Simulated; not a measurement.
# Si2SnSe2: from a guess to a relaxed structure, part 2 of 4

Aim: relax a trial structure of Si2SnSe2 and see where it ends.

DFT PBE, scalar-relativistic, plane waves, PAW. The steps go on from the part before.

## 3. A loose first relaxation

Contents of input.yaml:

```yaml
crystal:
  lattice:
    - [4.00727998, 0.0, 0.0]
    - [-2.00363999, 3.47040626, 0.0]
    - [0.0, 0.0, 17.26911098]
  atoms:
    - { symbol: Si, position: [0.66666667, 0.33333333, 0.17155001] }
    - { symbol: Si, position: [0.33333333, 0.66666667, 0.67155001] }
    - { symbol: Si, position: [0.66666667, 0.33333333, 0.32844999] }
    - { symbol: Si, position: [0.33333333, 0.66666667, 0.82844999] }
    - { symbol: Sn, position: [0.0, 0.0, 0.0] }
    - { symbol: Sn, position: [0.0, 0.0, 0.5] }
    - { symbol: Se, position: [0.33333333, 0.66666667, 0.10706] }
    - { symbol: Se, position: [0.66666667, 0.33333333, 0.60706] }
    - { symbol: Se, position: [0.33333333, 0.66666667, 0.39294] }
    - { symbol: Se, position: [0.66666667, 0.33333333, 0.89294] }
basis:
  ecutwfc: 420
kpoints:
  mp_grid: { grid: [6, 6, 1] }
hamiltonian:
  xc: pbe
scf:
  occupations: { method: gaussian, width: 0.1 }
  lower_state_search: "off"
output:
  forces: true
  stress: true
  eigenvalues: true
relax:
  adjacent_minimum: "off"
  f_tol: 0.04
  max_steps: 70
  cell: { stress_tol: 0.4 }
```

Command:

```bash
dft run input.yaml --threads 1 --pin off --max-ram 2560MiB --backend cpu --events-out ev --progress --plain --runs-dir out
```

What it wrote:

```text
Warning: RAYON_NUM_THREADS=1 ignored (pool sized by the plan → 1); use --threads N
Engine: dft, x86_64-unknown-linux-gnu
Pseudopotentials: kind: paw
Pseudopotential: Si, paw, valence charge 4, recommended cutoff 420 eV (normal), Si.paw
Pseudopotential: Sn, paw, valence charge 14, recommended cutoff 420 eV (normal), Sn.paw
Pseudopotential: Se, paw, valence charge 16, recommended cutoff 420 eV (normal), Se.paw
Functional definition: PBE
  parameter kappa = 0.804
  parameter beta = 0.06672455060314922
  exchange = pbe_x(kappa = kappa, mu = beta*pi^2/3)
  correlation = pbe_c(beta = beta)
Crystal: 10 atoms, lattice volume = 240.160 Å³
Basis set: ecut = 420 eV, 4725 PW (Γ), exchange–correlation on 54×54×240 points (8 copies of the dense FFT grid, shifted against one another)
Bands: 65, of which v1, the nominal top of the filled ones, is band 54 counted from 1 (53 counted from 0)
Symmetry: 24 space group operations
Space group: P63/mmc (ITA 194), of the structure as read, at distance tolerance 6.2e-5 Å
k-points: 7 of 36
Non-local potential: Si, projectors of the file, l = 0: 2, l = 1: 2, l = 2: 2
Non-local potential: Sn, projectors of the file, l = 0: 2, l = 1: 2, l = 2: 2, l = 3: 2
Non-local potential: Se, projectors of the file, l = 0: 2, l = 1: 2, l = 2: 3, l = 3: 1
PAW form: soft (Blöchl's): semilocal exchange-correlation on the pseudo side does not see the compensation charge
PAW one-centre angular grid: Si, 110 points (default); XC on 64 Gauss nodes
PAW one-centre angular grid: Sn, 590 points (default); XC on 64 Gauss nodes
PAW one-centre angular grid: Se, 590 points (default); XC on 64 Gauss nodes
Initial density: superposition of atomic densities (neutral atoms: chi_scale 0, normalization atom), corrected by the library's trained network
Initial wavefunctions: pseudopotential atomic-orbital guess
Functional: x = pbe(κ = 0.804, μ = 0.2195149727645171), c = pbe(β = 0.06672455060314922)
SCF iter   1: F=—  HF=-36464.067784 eV  |F-HF|=—  |Δ(HF+E_count)|=         —  Δρ=3.27e-3  dr2=5.74e-2  ethr=1.77e-3  ⟨swp⟩=7.0  Hψ=1773  notcnv=0
preconditioner: auto → Kerker (q_TF=auto, 2.388 Å⁻¹)  [metal: Δε(μ)=0.082 eV  Ē_g=8.204 eV  σ=0.100 eV  W_gap=0.42  n_scr=66 (ndim 8)  ℏωp=16.6 eV  f_vac=0.006  D(μ)=6.04/eV (n_scr^D=52)]
SCF iter   2: F=—  HF=-36464.058529 eV  |F-HF|=—  |Δ(HF+E_count)|=   9.25e-3  Δρ=1.75e-3  dr2=1.66e-2  ethr=5.31e-5  ⟨swp⟩=2.3  Hψ=809  notcnv=0
SCF iter   3: F=—  HF=-36464.056016 eV  |F-HF|=—  |Δ(HF+E_count)|=   2.51e-3  Δρ=6.36e-4  dr2=2.10e-3  ethr=1.53e-5  ⟨swp⟩=2.9  Hψ=827  notcnv=0
SCF iter   4: F=—  HF=-36464.055527 eV  |F-HF|=—  |Δ(HF+E_count)|=   4.89e-4  Δρ=3.30e-4  dr2=6.14e-4  ethr=1.94e-6  ⟨swp⟩=2.0  Hψ=804  notcnv=0
SCF iter   5: F=—  HF=-36464.055551 eV  |F-HF|=—  |Δ(HF+E_count)|=   2.34e-5  Δρ=1.61e-4  dr2=1.17e-4  ethr=5.68e-7  ⟨swp⟩=2.0  Hψ=664  notcnv=0
SCF iter   6: F=—  HF=-36464.055543 eV  |F-HF|=—  |Δ(HF+E_count)|=   7.99e-6  Δρ=7.13e-5  dr2=4.18e-5  ethr=1.08e-7  ⟨swp⟩=2.0  Hψ=619  notcnv=0
SCF iter   7: F=—  HF=-36464.055537 eV  |F-HF|=—  |Δ(HF+E_count)|=   5.97e-6  Δρ=2.04e-5  dr2=3.43e-6  ethr=3.87e-8  ⟨swp⟩=2.9  Hψ=849  notcnv=0
SCF iter   8: F=—  HF=-36464.055537 eV  |F-HF|=—  |Δ(HF+E_count)|=   1.27e-7  Δρ=6.88e-6  dr2=3.54e-7  ethr=3.17e-9  ⟨swp⟩=2.9  Hψ=896  notcnv=0
SCF iter   9: F=-36464.055537 eV  HF=-36464.055537 eV  |F-HF|=2.44e-9  |Δ(HF+E_count)|=   4.36e-8  Δρ=2.14e-6  dr2=1.86e-8  ethr=9.26e-11  ⟨swp⟩=9.4  Hψ=1802  notcnv=0
SCF 1 converged in 9 iterations: F = -36464.055537 eV  dr2 = 1.86e-8
relax step   1: F+E_penalty+E_count = -36464.05553656 eV  Δ(F+E_penalty+E_count) = +0.000e0 eV  max|allowed force component| = 1.657e0 eV/Å  Δτ_max = 0.0000 Å  P = +4.312 GPa  Ω = 240.160 Å³  (9 SCF iters, dr2 threshold 1.00e-7 eV, accepted)
Crystal: 10 atoms, lattice volume = 253.599 Å³
Basis set: ecut = 420 eV, 4931 PW (Γ), exchange–correlation on 54×54×240 points (8 copies of the dense FFT grid, shifted against one another)
Initial density: handed on by an earlier stage of this run
Initial wavefunctions: those handed on with the density
iter 1 solved again at ethr=8.64e-5 eV; its pass at ethr=3.10e-3 eV (dr2=9.33e-2 eV) is discarded
SCF iter   1: F=—  HF=-36465.039687 eV  |F-HF|=—  |Δ(HF+E_count)|=         —  Δρ=6.45e-3  dr2=9.41e-2  ethr=8.64e-5  ⟨swp⟩=2.0  Hψ=2266  notcnv=0
preconditioner: auto → Kerker (q_TF=auto, 2.366 Å⁻¹)  [metal: Δε(μ)=0.028 eV  Ē_g=7.856 eV  σ=0.100 eV  W_gap=0.16  n_scr=66 (ndim 8)  ℏωp=16.2 eV  f_vac=0.000  D(μ)=6.69/eV (n_scr^D=54)]
SCF iter   2: F=—  HF=-36465.026791 eV  |F-HF|=—  |Δ(HF+E_count)|=   1.29e-2  Δρ=3.82e-3  dr2=3.45e-2  ethr=8.64e-5  ⟨swp⟩=1.0  Hψ=455  notcnv=0
SCF iter   3: F=—  HF=-36465.022384 eV  |F-HF|=—  |Δ(HF+E_count)|=   4.41e-3  Δρ=5.19e-4  dr2=7.42e-4  ethr=3.19e-5  ⟨swp⟩=2.3  Hψ=658  notcnv=0
SCF iter   4: F=—  HF=-36465.022781 eV  |F-HF|=—  |Δ(HF+E_count)|=   3.97e-4  Δρ=1.56e-4  dr2=1.39e-4  ethr=6.87e-7  ⟨swp⟩=2.0  Hψ=622  notcnv=0
SCF iter   5: F=—  HF=-36465.022807 eV  |F-HF|=—  |Δ(HF+E_count)|=   2.65e-5  Δρ=6.79e-5  dr2=3.06e-5  ethr=1.29e-7  ⟨swp⟩=2.0  Hψ=833  notcnv=0
SCF iter   6: F=—  HF=-36465.022805 eV  |F-HF|=—  |Δ(HF+E_count)|=   2.45e-6  Δρ=2.69e-5  dr2=5.11e-6  ethr=2.83e-8  ⟨swp⟩=2.0  Hψ=833  notcnv=0
SCF iter   7: F=-36465.022805 eV  HF=-36465.022805 eV  |F-HF|=3.20e-7  |Δ(HF+E_count)|=   2.75e-7  Δρ=1.00e-5  dr2=8.61e-7  ethr=9.26e-10  ⟨swp⟩=7.1  Hψ=1911  notcnv=0
SCF 2 converged in 7 iterations: F = -36465.022805 eV  dr2 = 8.61e-7
relax step   2: F+E_penalty+E_count = -36465.02280486 eV  Δ(F+E_penalty+E_count) = -9.673e-1 eV  max|allowed force component| = 1.691e-1 eV/Å  Δτ_max = 0.1948 Å  P = -0.577 GPa  Ω = 253.599 Å³  energy of the carried Pulay correction = -1.531e-3 eV  (7 SCF iters, dr2 threshold 1.00e-6 eV, accepted)
Crystal: 10 atoms, lattice volume = 250.312 Å³
Basis set: ecut = 420 eV, 4959 PW (Γ), exchange–correlation on 54×54×240 points (8 copies of the dense FFT grid, shifted against one another)
iter 1 solved again at ethr=1.81e-4 eV; its pass at ethr=3.10e-3 eV (dr2=1.95e-1 eV) is discarded
SCF iter   1: F=—  HF=-36465.357217 eV  |F-HF|=—  |Δ(HF+E_count)|=         —  Δρ=3.56e-3  dr2=1.93e-1  ethr=1.81e-4  ⟨swp⟩=2.0  Hψ=2381  notcnv=0
preconditioner: auto → Resta (q_TF=auto, 2.372 Å⁻¹)  ε∞=5.3  [insulator: Δε(μ)=0.263 eV  Ē_g=7.841 eV  σ=0.100 eV  W_gap=0.80  n_scr=68 (ndim 8)  ℏωp=16.3 eV  f_vac=0.000  D(μ)=3.59/eV (n_scr^D=8)  ε∞_Penn≈5.3]
SCF iter   2: F=—  HF=-36465.333682 eV  |F-HF|=—  |Δ(HF+E_count)|=   2.35e-2  Δρ=1.75e-3  dr2=1.83e-2  ethr=1.79e-4  ⟨swp⟩=2.0  Hψ=494  notcnv=0
SCF iter   3: F=—  HF=-36465.330583 eV  |F-HF|=—  |Δ(HF+E_count)|=   3.10e-3  Δρ=5.97e-4  dr2=1.44e-3  ethr=1.69e-5  ⟨swp⟩=2.0  Hψ=768  notcnv=0
SCF iter   4: F=—  HF=-36465.330404 eV  |F-HF|=—  |Δ(HF+E_count)|=   1.79e-4  Δρ=1.84e-4  dr2=1.75e-4  ethr=1.34e-6  ⟨swp⟩=2.0  Hψ=832  notcnv=0
SCF iter   5: F=—  HF=-36465.330151 eV  |F-HF|=—  |Δ(HF+E_count)|=   2.54e-4  Δρ=9.01e-5  dr2=2.37e-5  ethr=1.62e-7  ⟨swp⟩=2.0  Hψ=832  notcnv=0
SCF iter   6: F=—  HF=-36465.330163 eV  |F-HF|=—  |Δ(HF+E_count)|=   1.21e-5  Δρ=2.18e-5  dr2=1.94e-6  ethr=2.19e-8  ⟨swp⟩=2.0  Hψ=832  notcnv=0
SCF iter   7: F=-36465.330163 eV  HF=-36465.330163 eV  |F-HF|=5.20e-8  |Δ(HF+E_count)|=   7.86e-7  Δρ=6.09e-6  dr2=1.22e-7  ethr=9.26e-10  ⟨swp⟩=8.9  Hψ=2126  notcnv=0
SCF 3 converged in 7 iterations: F = -36465.330163 eV  dr2 = 1.22e-7
relax step   3: F+E_penalty+E_count = -36465.33016342 eV  Δ(F+E_penalty+E_count) = -3.074e-1 eV  max|allowed force component| = 5.196e-1 eV/Å  Δτ_max = 0.0853 Å  P = -1.947 GPa  Ω = 250.312 Å³  energy of the carried Pulay correction = -1.164e-3 eV  (7 SCF iters, dr2 threshold 1.00e-6 eV, accepted)
[... from here on, the SCF cycles and remarks between the steps are left out ...]
relax step   4: F+E_penalty+E_count = -36465.59871980 eV  Δ(F+E_penalty+E_count) = -2.686e-1 eV  max|allowed force component| = 4.444e-1 eV/Å  Δτ_max = 0.0277 Å  P = -1.383 GPa  Ω = 239.261 Å³  energy of the carried Pulay correction = +1.055e-4 eV  (7 SCF iters, dr2 threshold 1.00e-6 eV, accepted)
relax step   5: F+E_penalty+E_count = -36465.85323837 eV  Δ(F+E_penalty+E_count) = -2.545e-1 eV  max|allowed force component| = 6.366e-1 eV/Å  Δτ_max = 0.0531 Å  P = +1.075 GPa  Ω = 223.857 Å³  energy of the carried Pulay correction = +1.976e-3 eV  (9 SCF iters, dr2 threshold 1.00e-6 eV, accepted)
relax step   6: F+E_penalty+E_count = -36465.78940045 eV  Δ(F+E_penalty+E_count) = +6.384e-2 eV  max|allowed force component| = 9.959e-1 eV/Å  Δτ_max = 0.0979 Å  P = +4.247 GPa  Ω = 217.540 Å³  energy of the carried Pulay correction = +2.780e-3 eV  (8 SCF iters, dr2 threshold 1.00e-6 eV, rejected (line search))
relax step   7: F+E_penalty+E_count = -36466.01952119 eV  Δ(F+E_penalty+E_count) = -1.663e-1 eV  max|allowed force component| = 1.570e-1 eV/Å  Δτ_max = 0.0531 Å  P = +0.485 GPa  Ω = 228.708 Å³  energy of the carried Pulay correction = +1.374e-3 eV  (10 SCF iters, accepted)
relax step   8: F+E_penalty+E_count = -36466.05374164 eV  Δ(F+E_penalty+E_count) = -3.422e-2 eV  max|allowed force component| = 4.114e-2 eV/Å  Δτ_max = 0.0483 Å  P = -0.062 GPa  Ω = 230.450 Å³  energy of the carried Pulay correction = +1.160e-3 eV  (6 SCF iters, dr2 threshold 1.00e-6 eV, accepted)
relax step   9: F+E_penalty+E_count = -36466.05439167 eV  Δ(F+E_penalty+E_count) = -6.500e-4 eV  max|allowed force component| = 1.704e-2 eV/Å  Δτ_max = 0.0139 Å  P = -0.031 GPa  Ω = 230.802 Å³  energy of the carried Pulay correction = +1.117e-3 eV  (7 SCF iters, dr2 threshold 1.06e-7 eV, accepted)
relax step  10: F+E_penalty+E_count = -36466.08715886 eV  Δ(F+E_penalty+E_count) = -3.277e-2 eV  max|allowed force component| = 1.527e-2 eV/Å  Δτ_max = 0.0000 Å  P = +0.156 GPa  Ω = 230.802 Å³  stress off target by 6.79e-1 GPa  SCF on the basis re-selected at this cell (its energy is not comparable with the rows above)  (6 SCF iters)
relax step  11: F+E_penalty+E_count = -36466.09222405 eV  Δ(F+E_penalty+E_count) = -5.065e-3 eV  max|allowed force component| = 2.009e-2 eV/Å  Δτ_max = 0.0052 Å  P = +0.018 GPa  Ω = 230.718 Å³  energy of the carried Pulay correction = -5.712e-6 eV  (6 SCF iters, dr2 threshold 1.00e-6 eV, accepted)
iter 1 solved again at ethr=5.86e-7 eV; its pass at ethr=3.10e-3 eV (dr2=6.33e-4 eV) is discarded
SCF iter   1: F=—  HF=-36466.091553 eV  |F-HF|=—  |Δ(HF+E_count)|=         —  Δρ=1.73e-4  dr2=1.47e-6  ethr=5.86e-7  ⟨swp⟩=3.0  Hψ=2731  notcnv=0
preconditioner: auto → Resta (q_TF=auto, 2.404 Å⁻¹)  ε∞=5.3  [insulator: Δε(μ)=0.132 eV  Ē_g=8.143 eV  σ=0.100 eV  W_gap=0.65  n_scr=70 (ndim 8)  ℏωp=16.9 eV  f_vac=0.000  D(μ)=4.80/eV (n_scr^D=12)  ε∞_Penn≈5.3]
SCF iter   2: F=—  HF=-36466.092058 eV  |F-HF|=—  |Δ(HF+E_count)|=   5.05e-4  Δρ=8.72e-5  dr2=3.80e-7  ethr=1.36e-9  ⟨swp⟩=2.3  Hψ=828  notcnv=0
SCF iter   3: F=—  HF=-36466.092239 eV  |F-HF|=—  |Δ(HF+E_count)|=   1.82e-4  Δρ=2.88e-6  dr2=1.76e-8  ethr=3.52e-10  ⟨swp⟩=2.0  Hψ=520  notcnv=0
iter 4 did not close the SCF: its close was put off for the readings that it lacked (scf_convergence_deferred on its scf_iter line)
SCF iter   4: F=-36466.092240 eV  HF=-36466.092240 eV  |F-HF|=4.51e-10  |Δ(HF+E_count)|=   1.13e-7  Δρ=5.81e-7  dr2=7.37e-10  ethr=1.63e-11  ⟨swp⟩=2.0  Hψ=692  notcnv=0
iter 5 did not close the SCF: its close was put off for the readings that it lacked (scf_convergence_deferred on its scf_iter line)
SCF iter   5: F=-36466.092240 eV  HF=-36466.092240 eV  |F-HF|=3.64e-11  |Δ(HF+E_count)|=  1.75e-10  Δρ=1.90e-7  dr2=1.34e-10  ethr=1.00e-12  ⟨swp⟩=2.0  Hψ=622  notcnv=0
SCF iter   6: F=-36466.092240 eV  HF=-36466.092240 eV  |F-HF|=0.00e0  |Δ(HF+E_count)|=  1.46e-11  Δρ=4.42e-8  dr2=1.07e-11  ethr=1.00e-12  ⟨swp⟩=2.0  Hψ=1313  notcnv=0
SCF 12 converged in 6 iterations: F = -36466.092240 eV  dr2 = 1.07e-11
relax step  12: F+E_penalty+E_count = -36466.09223961 eV  Δ(F+E_penalty+E_count) = -1.555e-5 eV  max|allowed force component| = 2.014e-2 eV/Å  Δτ_max = 0.0000 Å  P = +0.018 GPa  Ω = 230.718 Å³  stress off target by 7.67e-2 GPa  SCF on the basis re-selected at this cell (its energy is not comparable with the rows above)  (6 SCF iters)
basis re-selected at this cell: Δ(F+E_penalty+E_count) = -1.555e-5 eV, ΔP = -0.000 GPa vs the last step (what re-selecting the basis moved, of the pressure what is left beyond the Pulay correction that the steps carried, after the strain that the cell walked since its last selection, with what the two solves' SCF thresholds leave and, on support functions, any second-order correction that the steps lacked; it is no measure of the basis error at this ecutwfc). This SCF's stress stands 7.67e-2 GPa from its target on what of the cell is left free (relax.cell.stress_tol is 4.00e-1 GPa) and its largest allowed force component is 2.01e-2 eV/Å (relax.f_tol is 4.00e-2 eV/Å): within both
SCF converged after 6 iterations
Free energy (F): -36466.092240 eV
Harris-Foulkes:  -36466.092240 eV  (|F-HF|=0.00e0)
Internal energy: -36466.068230 eV  (E = F + TS)
E sigma→0 (E₀):  -36466.080235 eV
Entropy (-TS):   -0.024009 eV (-2.401 meV/atom)
Fermi energy:    8.879471 eV
--- Per-component energies (eV) ---
  E_band       = -1707.827005
  E_kinetic    = 994.796832
  E_local      = -13978.589187  (includes V_loc(G=0)·N_el)
  E_nonlocal   = -2341.564869
  E_hartree    = 7111.490346
  E_xc         = -1400.814004
  E_vxc        = -768.368243  (∫ρ·V_xc dr)
  E_paw        = -17962.322556  (= ΣΔE_a)
  E_vpaw       = 162.919861  (= ΣTr[D̂ρ^β])
  E_aug_tail   = -0.002404  (compensation charges beyond the density's cutoff)
  E_ewald      = -8889.062388
  E_smearing   = -0.024009  (= −TS)
  E_closure    = 0.000000  (closes the sum)
  Σ components = -36466.092240   (vs F -36466.092240, Δ=0.00e0)
--- Forces (eV/Å), atoms counted from 1 ---
  atom   1  Si    -0.00000000     0.00000000    -0.01548971
  atom   2  Si    -0.00000000    -0.00000000    -0.01548971
  atom   3  Si     0.00000000     0.00000000     0.01548971
  atom   4  Si    -0.00000000    -0.00000000     0.01548971
  atom   5  Sn    -0.00000000     0.00000000     0.00000000
  atom   6  Sn    -0.00000000    -0.00000000     0.00000000
  atom   7  Se    -0.00000000     0.00000000     0.02014010
  atom   8  Se     0.00000000    -0.00000000     0.02014010
  atom   9  Se    -0.00000000     0.00000000    -0.02014010
  atom  10  Se    -0.00000000    -0.00000000    -0.02014010
  max |Σ_I F_I| component: 3.35e-17 eV/Å
--- Stress (GPa, compression-positive) ---
        0.065396       0.000000       0.000000
       -0.000000       0.065396       0.000000
        0.000000       0.000000      -0.076653
  P = ⅓ Tr σ = 0.0180 GPa (0.180 kbar)
--- Band table (eV; the first three rows and the last of 7) ---
  k-point 0: bands = ["-39.6898", "-39.6898", "-39.6898", "-39.6898", "-39.6784", "-39.6784", "-39.6784", "-39.6784", "-39.6784", "-39.6784", "-39.6784", "-39.6784", "-39.6430", "-39.6430", "-39.6430", "-39.6430", "-39.6430", "-39.6430", "-39.6430", "-39.6430", "-12.7967", "-12.7967", "-12.7381", "-12.7381", "-12.7381", "-12.7381", "-12.7269", "-12.7269", "-12.7269", "-12.7269", "-6.4283", "-6.3788", "-6.3516", "-6.2979", "-0.9884", "-0.4670", "-0.2862", "0.9983", "1.5650", "3.0873", "4.5484", "6.3152", "7.2028", "7.2028", "7.2134", "7.2134", "7.2674", "7.2674", "7.2788", "7.2788", "7.4330", "9.5614", "9.8023", "10.7220", "11.2963", "11.2963", "11.3455", "11.3455", "11.7316", "11.7637", "12.1552", "12.3144", "12.3144", "12.4423", "12.4423"]
  k-point 1: bands = ["-39.6896", "-39.6896", "-39.6896", "-39.6896", "-39.6785", "-39.6785", "-39.6785", "-39.6785", "-39.6784", "-39.6784", "-39.6784", "-39.6784", "-39.6430", "-39.6430", "-39.6430", "-39.6430", "-39.6426", "-39.6426", "-39.6426", "-39.6426", "-12.7861", "-12.7861", "-12.7395", "-12.7395", "-12.7375", "-12.7375", "-12.7294", "-12.7294", "-12.7166", "-12.7166", "-6.1329", "-6.0851", "-6.0623", "-6.0109", "-0.6119", "-0.0439", "-0.0344", "1.1922", "1.8100", "2.9514", "4.6564", "5.0429", "5.2858", "5.3091", "5.8138", "6.4179", "6.6764", "6.7072", "6.7675", "6.8013", "8.4078", "9.4206", "9.5880", "9.9996", "10.4899", "11.1544", "11.3156", "11.3955", "11.4377", "11.5000", "12.0356", "12.2686", "12.5707", "12.6745", "12.7274"]
  k-point 2: bands = ["-39.6892", "-39.6892", "-39.6892", "-39.6892", "-39.6788", "-39.6788", "-39.6788", "-39.6788", "-39.6785", "-39.6785", "-39.6785", "-39.6785", "-39.6429", "-39.6429", "-39.6429", "-39.6429", "-39.6418", "-39.6418", "-39.6418", "-39.6418", "-12.7807", "-12.7807", "-12.7605", "-12.7605", "-12.7345", "-12.7345", "-12.7248", "-12.7248", "-12.6734", "-12.6734", "-5.3882", "-5.3497", "-5.3390", "-5.2987", "0.1804", "0.2839", "1.1037", "1.4171", "1.5814", "1.8153", "3.1541", "3.7658", "3.8435", "4.9776", "5.0375", "5.7238", "5.9174", "5.9652", "6.0303", "6.0837", "7.4028", "7.6888", "8.0743", "8.3272", "9.2331", "9.4812", "10.0291", "10.3456", "10.9322", "10.9581", "11.3001", "11.4308", "11.8608", "11.9080", "11.9987"]
  k-point 6: bands = ["-39.6888", "-39.6888", "-39.6888", "-39.6888", "-39.6788", "-39.6788", "-39.6788", "-39.6788", "-39.6788", "-39.6788", "-39.6788", "-39.6788", "-39.6421", "-39.6421", "-39.6421", "-39.6421", "-39.6420", "-39.6420", "-39.6420", "-39.6420", "-12.7577", "-12.7577", "-12.7577", "-12.7577", "-12.7413", "-12.7413", "-12.6959", "-12.6959", "-12.6959", "-12.6959", "-4.6127", "-4.6127", "-4.5975", "-4.5975", "0.2455", "0.2455", "1.1302", "1.1302", "2.3757", "2.4357", "3.0463", "3.2374", "4.0865", "4.0865", "4.2404", "4.4170", "4.4170", "4.4917", "4.4971", "4.4971", "7.3128", "7.3128", "7.5974", "7.7511", "7.7511", "8.5600", "8.9861", "9.1819", "9.1819", "10.2746", "10.2746", "10.9662", "11.3987", "12.1491", "12.1491"]
--- Relaxed structure (10 steps of the walk, 9 accepted, 2 SCFs on fresh bases) ---
  F+E_penalty+E_count = -36466.09223961 eV   max|allowed force component| = 2.014e-2 eV/Å   (the final SCF, on the basis selected at the relaxed cell)
  cell:  # Å, volume = 230.7178 Å³
    - [3.5441742291413716, -8.242727387586318e-34, 0.0]
    - [-1.7720871145706858, 3.069344917874558, 0.0]
    - [0.0, 0.0, 21.209010156587254]
  atoms:
    - { symbol: Si, position: [0.6666666666666666, 0.3333333333333333, 0.19001055851657048] }
    - { symbol: Si, position: [0.3333333333333333, 0.6666666666666666, 0.6900105585165704] }
    - { symbol: Si, position: [0.6666666666666666, 0.3333333333333333, 0.3099894414834295] }
    - { symbol: Si, position: [0.3333333333333333, 0.6666666666666666, 0.8099894414834297] }
    - { symbol: Sn, position: [5.278182586934964e-34, -2.913529842473547e-35, 3.0135717084437576e-20] }
    - { symbol: Sn, position: [1.185879280511269e-34, -8.463110494804097e-35, 0.5] }
    - { symbol: Se, position: [0.3333333333333333, 0.6666666666666666, 0.12004010028397434] }
    - { symbol: Se, position: [0.6666666666666666, 0.3333333333333333, 0.6200401002839743] }
    - { symbol: Se, position: [0.3333333333333333, 0.6666666666666666, 0.3799598997160257] }
    - { symbol: Se, position: [0.6666666666666666, 0.3333333333333333, 0.8799598997160258] }
```

It took 66 s on 1 thread of Intel Xeon Platinum 8488C (Sapphire Rapids), shared host; peak memory 0.59 GiB.

Step by step:

| step | E - E(step 1) (eV/cell) | largest force component (eV/Å) | pressure (GPa) | volume (Å³) |
| --- | --- | --- | --- | --- |
| 1 | 0.0000 | 1.6573 | 4.31 | 240.16 |
| 2 | -0.9673 | 0.1691 | -0.58 | 253.60 |
| 3 | -1.2746 | 0.5196 | -1.95 | 250.31 |
| 4 | -1.5432 | 0.4444 | -1.38 | 239.26 |
| 5 | -1.7977 | 0.6366 | 1.08 | 223.86 |
| 6 | -1.7339 | 0.9959 | 4.25 | 217.54 |
| 7 | -1.9640 | 0.1570 | 0.48 | 228.71 |
| 8 | -1.9982 | 0.0411 | -0.06 | 230.45 |
| 9 | -1.9989 | 0.0170 | -0.03 | 230.80 |
| 10 | -2.0316 | 0.0153 | 0.16 | 230.80 |
| 11 | -2.0367 | 0.0201 | 0.02 | 230.72 |
| 12 | -2.0367 | 0.0201 | 0.02 | 230.72 |

Step 1 is the start. Steps 10, 12 each repeat the geometry before them on a plane-wave basis chosen anew, so the energy can jump there without any move. Step 6 was tried and not accepted.

|  | before | after | change |
| --- | --- | --- | --- |
| a (Å) | 4.007 | 3.544 | -11.6 % |
| b (Å) | 4.007 | 3.544 | -11.6 % |
| c (Å) | 17.269 | 21.209 | +22.8 % |
| volume (Å³/atom) | 24.02 | 23.07 | -3.9 % |
| shortest distance (Å) | 2.568 | 2.528 | -1.6 % |
| space group (0.01 Å) | P6_3/mmc | P6_3/mmc | same |

The run keeps the 24 symmetry operations of the start, so it could not have lowered the symmetry.

[end of part 2 of 4]
